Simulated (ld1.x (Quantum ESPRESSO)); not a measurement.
# Eu: generating and testing an ultrasoft potential, part 2 of 2

Do these settings give a usable potential? It is generated, then checked for transferability, scattering, ghosts and hardness.

ld1.x (Quantum ESPRESSO) 7.5; LDA (PW92), scalar-relativistic. Step numbers count through all parts.

### 3 Testing the new file in other configurations

File Eu.test.in:

```
 &input
   title='Eu', zed=63., rel=1, dft='PW', iswitch=2,
   config='[Xe] 4f7 5d0 6s1.5 6p0'
 /
 &test
   file_pseudo='Eu.UPF', nconf=10,
   configts(1)='4f7 5s2 5p6 5d0 6s1.5 6p0',
   configts(2)='4f7 5s2 5p6 5d0 6s2 6p0',
   configts(3)='4f7 5s2 5p6 5d0 6s1 6p0',
   configts(4)='4f7 5s2 5p6 5d0 6s0 6p0',
   configts(5)='4f7 5s2 5p6 5d1 6s1 6p0',
   configts(6)='4f6 5s2 5p6 5d0 6s0 6p0',
   configts(7)='4f7 5s1 5p6 5d0 6s2 6p0',
   configts(8)='4f7 5s2 5p6 5d0 6s1 6p1',
   configts(9)='4f7 5s2 5p6 5d0 6s1.5 6p0', lsdts(9)=1,
   configts(10)='4f7 5s2 5p6 5d0 6s2 6p0', lsdts(10)=1
 /
```

The run is started by

```bash
ld1.x < Eu.test.in > Eu.test.out
```

Eu.test.out, the pseudopotential blocks, each with the warnings that came before it:

```text
     Warning: n=3, l=1 expected 1 nodes, found 3
     ---------------------- Testing the pseudopotential ----------------------

     Eu
     scalar relativistic calculation

     atomic number is 63.00   valence charge is 17.00
     dft =PW   lsd =0 sic =0 latt =0  beta=0.20 tr2=1.0E-14
     mesh =1261 r(mesh) = 100.16965 xmin = -7.00 dx = 0.01250

     n l     nl             e AE (Ry)        e PS (Ry)    De AE-PS (Ry)
     4 3     4F   1( 7.00)       -0.43396       -0.53864        0.10468  !
     1 0     5S   1( 2.00)       -3.51410       -3.61163        0.09752  !
     2 1     5P   1( 6.00)       -1.97597       -2.06704        0.09107  !
     3 2     5D   1( 0.00)       -0.32439       -0.38721        0.06283  !
     2 0     6S   1( 1.50)       -0.45553       -0.40754       -0.04799  !
     3 1     6P   1( 0.00)       -0.24072       -0.24072        0.00000

     eps = 9.0E-15  iter = 16

     Etot =  -21673.178696 Ry,  -10836.589348 Ha, -294878.618338 eV
     Etotps =  -287.893227 Ry,    -143.946614 Ha,   -3916.986902 eV

     Ekin =      63.007616 Ry,      31.503808 Ha,     857.262286 eV
     Encl =    -506.130351 Ry,    -253.065175 Ha,   -6886.254232 eV
     Ehrt =     173.325125 Ry,      86.662563 Ha,    2358.208462 eV
     Ecxc =    -127.351785 Ry,     -63.675892 Ha,   -1732.709302 eV
     (Ecc =     -94.011471 Ry,     -47.005735 Ha,   -1279.091222 eV)
     Epseu=     109.256167 Ry,      54.628084 Ha,    1486.505884 eV

     ---------------------- End of pseudopotential test ----------------------

     Warning: n=1, l=0 expected 0 nodes, found 1
     Warning: n=2, l=1 expected 0 nodes, found 1
     ---------------------- Testing the pseudopotential ----------------------

     Eu
     scalar relativistic calculation

     atomic number is 63.00   valence charge is 17.00
     dft =PW   lsd =0 sic =0 latt =0  beta=0.20 tr2=1.0E-14
     mesh =1261 r(mesh) = 100.16965 xmin = -7.00 dx = 0.01250

     n l     nl             e AE (Ry)        e PS (Ry)    De AE-PS (Ry)
     4 3     4F   1( 7.00)       -0.21445       -0.34117        0.12672  !
     1 0     5S   1( 2.00)       -3.29236       -3.41257        0.12022  !
     2 1     5P   1( 6.00)       -1.75480       -1.86789        0.11308  !
     3 2     5D   1( 0.00)       -0.12587       -0.16363        0.03776  !
     2 0     6S   1( 2.00)       -0.27670       -0.24911       -0.02759  !
     3 1     6P   1( 0.00)       -0.09140       -0.09140        0.00000

     eps = 5.5E-15  iter = 25

     Etot =  -21673.361122 Ry,  -10836.680561 Ha, -294881.100369 eV
     Etotps =  -288.056963 Ry,    -144.028482 Ha,   -3919.214643 eV
     dEtot_ae =      -0.182426 Ry
     dEtot_ps =      -0.163736 Ry,   Delta E=      -0.018690 Ry

     Ekin =      63.038722 Ry,      31.519361 Ha,     857.685505 eV
     Encl =    -509.463798 Ry,    -254.731899 Ha,   -6931.608091 eV
     Ehrt =     176.616576 Ry,      88.308288 Ha,    2402.990934 eV
     Ecxc =    -127.475135 Ry,     -63.737568 Ha,   -1734.387570 eV
     (Ecc =     -94.011471 Ry,     -47.005735 Ha,   -1279.091222 eV)
     Epseu=     109.226672 Ry,      54.613336 Ha,    1486.104580 eV

     ---------------------- End of pseudopotential test ----------------------

     ---------------------- Testing the pseudopotential ----------------------

     Eu
     scalar relativistic calculation

     atomic number is 63.00   valence charge is 17.00
     dft =PW   lsd =0 sic =0 latt =0  beta=0.20 tr2=1.0E-14
     mesh =1261 r(mesh) = 100.16965 xmin = -7.00 dx = 0.01250

     n l     nl             e AE (Ry)        e PS (Ry)    De AE-PS (Ry)
     4 3     4F   1( 7.00)       -0.67492       -0.75328        0.07837  !
     1 0     5S   1( 2.00)       -3.75757       -3.82834        0.07077  !
     2 1     5P   1( 6.00)       -2.21828       -2.28373        0.06544  !
     3 2     5D   1( 0.00)       -0.54173       -0.58798        0.04624  !
     2 0     6S   1( 1.00)       -0.64583       -0.57377       -0.07206  !
     3 1     6P   1( 0.00)       -0.40275       -0.40275        0.00000

     eps = 5.1E-16  iter = 20

     Etot =  -21672.903842 Ry,  -10836.451921 Ha, -294874.878758 eV
     Etotps =  -287.648116 Ry,    -143.824058 Ha,   -3913.651996 eV
     dEtot_ae =       0.274854 Ry
     dEtot_ps =       0.245111 Ry,   Delta E=       0.029743 Ry

     Ekin =      62.954705 Ry,      31.477352 Ha,     856.542396 eV
     Encl =    -502.511778 Ry,    -251.255889 Ha,   -6837.021047 eV
     Ehrt =     169.840875 Ry,      84.920437 Ha,    2310.802825 eV
     Ecxc =    -127.226402 Ry,     -63.613201 Ha,   -1731.003380 eV
     (Ecc =     -94.011471 Ry,     -47.005735 Ha,   -1279.091222 eV)
     Epseu=     109.294484 Ry,      54.647242 Ha,    1487.027210 eV

     ---------------------- End of pseudopotential test ----------------------

     ---------------------- Testing the pseudopotential ----------------------

     Eu
     scalar relativistic calculation

     atomic number is 63.00   valence charge is 17.00
     dft =PW   lsd =0 sic =0 latt =0  beta=0.20 tr2=1.0E-14
     mesh =1261 r(mesh) = 100.16965 xmin = -7.00 dx = 0.01250

     n l     nl             e AE (Ry)        e PS (Ry)    De AE-PS (Ry)
     4 3     4F   1( 7.00)       -1.20862       -1.21967        0.01105  !
     1 0     5S   1( 2.00)       -4.29760       -4.30131        0.00371
     2 1     5P   1( 6.00)       -2.75379       -2.75623        0.00245
     3 2     5D   1( 0.00)       -1.01304       -1.01391        0.00087
     2 0     6S   1( 0.00)       -1.02694       -0.87779       -0.14914  !
     3 1     6P   1( 0.00)       -0.71703       -0.71703        0.00000

     eps = 2.4E-16  iter =  9

     Etot =  -21672.063311 Ry,  -10836.031655 Ha, -294863.442746 eV
     Etotps =  -286.910642 Ry,    -143.455321 Ha,   -3903.618151 eV
     dEtot_ae =       1.115385 Ry
     dEtot_ps =       0.982585 Ry,   Delta E=       0.132800 Ry

     Ekin =      62.803960 Ry,      31.401980 Ha,     854.491407 eV
     Encl =    -494.676506 Ry,    -247.338253 Ha,   -6730.416735 eV
     Ehrt =     162.556712 Ry,      81.278356 Ha,    2211.696733 eV
     Ecxc =    -127.008748 Ry,     -63.504374 Ha,   -1728.042051 eV
     (Ecc =     -94.011471 Ry,     -47.005735 Ha,   -1279.091222 eV)
     Epseu=     109.413940 Ry,      54.706970 Ha,    1488.652495 eV

     ---------------------- End of pseudopotential test ----------------------

     ---------------------- Testing the pseudopotential ----------------------

     Eu
     scalar relativistic calculation

     atomic number is 63.00   valence charge is 17.00
     dft =PW   lsd =0 sic =0 latt =0  beta=0.20 tr2=1.0E-14
     mesh =1261 r(mesh) = 100.16965 xmin = -7.00 dx = 0.01250

     n l     nl             e AE (Ry)        e PS (Ry)    De AE-PS (Ry)
     4 3     4F   1( 7.00)       -0.14257       -0.19223        0.04966  !
     1 0     5S   1( 2.00)       -3.21402       -3.25648        0.04246  !
     2 1     5P   1( 6.00)       -1.68106       -1.71894        0.03788  !
     3 2     5D   1( 1.00)       -0.08772       -0.11445        0.02673  !
     2 0     6S   1( 1.00)       -0.25369       -0.20911       -0.04458  !
     3 1     6P   1( 0.00)       -0.08324       -0.08324        0.00000

     eps = 8.2E-15  iter = 20

     Etot =  -21673.201889 Ry,  -10836.600945 Ha, -294878.933899 eV
     Etotps =  -287.983095 Ry,    -143.991547 Ha,   -3918.209613 eV
     dEtot_ae =      -0.023193 Ry
     dEtot_ps =      -0.089868 Ry,   Delta E=       0.066674 Ry

     Ekin =      63.308612 Ry,      31.654306 Ha,     861.357541 eV
     Encl =    -511.815769 Ry,    -255.907885 Ha,   -6963.608291 eV
     Ehrt =     179.031447 Ry,      89.515723 Ha,    2435.846924 eV
     Ecxc =    -127.603628 Ry,     -63.801814 Ha,   -1736.135807 eV
     (Ecc =     -94.011471 Ry,     -47.005735 Ha,   -1279.091222 eV)
     Epseu=     109.096244 Ry,      54.548122 Ha,    1484.330019 eV

     ---------------------- End of pseudopotential test ----------------------

     BEWARE! Errors in PS-KS equations
     Warning: n=2, l=0 expected 1 nodes, found 5
     Warning: n=3, l=2 expected 0 nodes, found 4
     Warning: n=4, l=3 expected 0 nodes, found 1
     ---------------------- Testing the pseudopotential ----------------------

     Eu
     scalar relativistic calculation

     atomic number is 63.00   valence charge is 17.00
     dft =PW   lsd =0 sic =0 latt =0  beta=0.20 tr2=1.0E-14
     mesh =1261 r(mesh) = 100.16965 xmin = -7.00 dx = 0.01250

     n l     nl             e AE (Ry)        e PS (Ry)    De AE-PS (Ry)
     4 3     4F   1( 6.00)       -2.45740       -3.71608        1.25868  !
     1 0     5S   1( 2.00)       -5.37552       -7.03480        1.65928  !
     2 1     5P   1( 6.00)       -3.75936       -3.75936        0.00000
     3 2     5D   1( 0.00)       -1.82003       -1.82003        0.00000
     2 0     6S   1( 0.00)       -1.63385       -1.63385        0.00000
     3 1     6P   1( 0.00)       -1.23703       -1.23703        0.00000

     eps = 4.7E-24  iter =  6

     Etot =  -21670.246432 Ry,  -10835.123216 Ha, -294838.722857 eV
     Etotps =  -152.933705 Ry,     -76.466853 Ha,   -2080.769062 eV
     dEtot_ae =       2.932264 Ry
     dEtot_ps =     134.959522 Ry,   Delta E=    -132.027258 Ry

     Ekin =     -58.922234 Ry,     -29.461117 Ha,    -801.677841 eV
     Encl =       0.000000 Ry,       0.000000 Ha,       0.000000 eV
     Ehrt =       0.000000 Ry,       0.000000 Ha,       0.000000 eV
     Ecxc =     -94.011471 Ry,     -47.005735 Ha,   -1279.091222 eV
     (Ecc =     -94.011471 Ry,     -47.005735 Ha,   -1279.091222 eV)

     ---------------------- End of pseudopotential test ----------------------
```

5 tests gave no usable energy difference (4f6 5s2 5p6 5d0 6s0 6p0; 4f7 5s1 5p6 5d0 6s2 6p0; 4f7 5s2 5p6 5d0 6s1 6p1); the test run stopped with "negative rho".

The tests as a table, with energies relative to 4f7 5s2 5p6 5d0 6s1.5 6p0. A star marks tests that logged a warning.

```csv
valence configuration,charge,ΔE all-electron (eV),error AE − PS (meV)
4f7 5s2 5p6 5d0 6s2 6p0 *,0,-2.482,-254
4f7 5s2 5p6 5d0 6s1 6p0,+1,3.740,+405
4f7 5s2 5p6 5d0 6s0 6p0,+2,15.176,+1807
4f7 5s2 5p6 5d1 6s1 6p0,0,-0.316,+907
```

### 4 Logarithmic derivatives

Taken from the files of the generation run. The phase is arctan(r·u′/u) with u = r·R, unwrapped, with energies in Ry. A pole is an energy at which the radial function vanishes at the test radius. The pseudo phase is shifted by a multiple of π to meet the all-electron one at the reference energy. Levels narrower than the energy grid can be missing from the poles. Left out: s, p, where the overlap operator is not positive , so their phases aren't trusted. The last column is the largest difference on the grid between −1 and +1 Ry.

| channel | radius (bohr) | reference (Ry) | poles AE | poles PS | window around the reference with phases within 0.05 rad (Ry) | largest difference near zero (rad) |
| --- | --- | --- | --- | --- | --- | --- |
| d | 3.20 | -0.32 | 0.28, 4.78 | 0.22 | not even at the reference energy | 0.346 |
| f | 3.20 | -0.43 | -0.41, 2.73 | -0.51, 2.99 | not even at the reference energy | 2.285 |

Phases (rad) along the scan:

| E (Ry) | f AE | f PS | d AE | d PS |
| --- | --- | --- | --- | --- |
| -6.00 | 1.447 | 1.446 | 1.439 | 1.439 |
| -5.48 | 1.441 | 1.441 | 1.433 | 1.432 |
| -4.96 | 1.435 | 1.434 | 1.425 | 1.424 |
| -4.44 | 1.428 | 1.427 | 1.416 | 1.415 |
| -3.92 | 1.419 | 1.419 | 1.405 | 1.404 |
| -3.40 | 1.409 | 1.408 | 1.391 | 1.390 |
| -2.88 | 1.397 | 1.396 | 1.372 | 1.371 |
| -2.36 | 1.381 | 1.379 | 1.346 | 1.344 |
| -1.84 | 1.360 | 1.357 | 1.305 | 1.301 |
| -1.32 | 1.329 | 1.325 | 1.227 | 1.216 |
| -0.80 | 1.269 | 1.252 | 0.987 | 0.912 |
| -0.28 | -1.821 | -1.861 | -0.874 | -1.109 |
| 0.24 | -2.006 | -2.023 | -1.554 | -1.579 |
| 0.76 | -2.404 | -2.433 | -1.718 | -1.713 |
| 1.28 | -3.805 | -3.779 | -1.871 | -1.828 |
| 1.80 | -4.452 | -4.419 | -2.228 | -2.015 |
| 2.32 | -4.635 | -4.603 | -3.627 | -2.567 |
| 2.84 | -4.730 | -4.693 | -4.361 | -3.854 |
| 3.36 | -4.809 | -4.755 | -4.547 | -4.349 |
| 3.88 | -4.909 | -4.814 | -4.631 | -4.512 |
| 4.40 | -5.134 | -4.887 | -4.683 | -4.592 |
| 4.92 | -6.353 | -5.014 | -4.723 | -4.641 |

### 5 Plane-wave convergence, by spherical Bessel functions

This step uses the generator's waves and projectors in a separate script. Basis: spherical Bessel functions vanishing at 20 bohr, q² up to the cutoff; potential fixed at the reference.

Even at 400 Ry an occupied level stays 542 mRy from its reference, so no cutoffs are read; the levels have long settled, so the basis size isn't the cause: the level found isn't the valence state, or the test fails for this file. The basis also finds a d level at -1.61 Ry, an f level at -0.92 Ry, below the valence levels, which may be a ghost. The overlap operator is not positive in s, p (lowest eigenvalue -1.266), so the test is not defined there. The ghost test is not conclusive.

### 6 Results

The summary covers parts 1 to 2.

| quantity | value |
| --- | --- |
| cutoffs | not determined |
| bound ghosts | not determined |
| largest miss of a reference level | 1424 meV (4f) |
| largest test error (AE − PS) | +1807 meV, for 4f7 5s2 5p6 5d0 6s0 6p0 (5 tests unsolved) |
| largest phase difference near zero energy, channels read | 2.285 rad |
| lowest eigenvalue of the overlap (Bessel basis) | -1.266 (p) |

**Reading.** The overlap operator is not positive definite in s, p, so a plane-wave run would break down once the basis is large enough. Already in the reference configuration the 4f level is off by 1424 meV. By total energies transferability is poor: the largest error is 1807 meV on 15.2 eV, for 4f7 5s2 5p6 5d0 6s0 6p0. The test run broke off, so later configurations gave nothing; the verdict rests on few tests. Even at 400 Ry an occupied level stays 542 mRy from its reference, so no cutoffs are read; the levels have long settled, so the basis size isn't the cause: the level found isn't the valence state, or the test fails for this file. The basis also finds a d level at -1.61 Ry, an f level at -0.92 Ry, below the valence levels, which may be a ghost. Ghosts could not be judged. Near zero energy the largest phase difference among the channels read is 2.29 rad, in the f channel. All of this concerns the isolated atom, not yet a solid.

Run time: the run behind this took 2.4 s of wall time on one thread of Arm Neoverse V2. The machine was shared with other jobs.
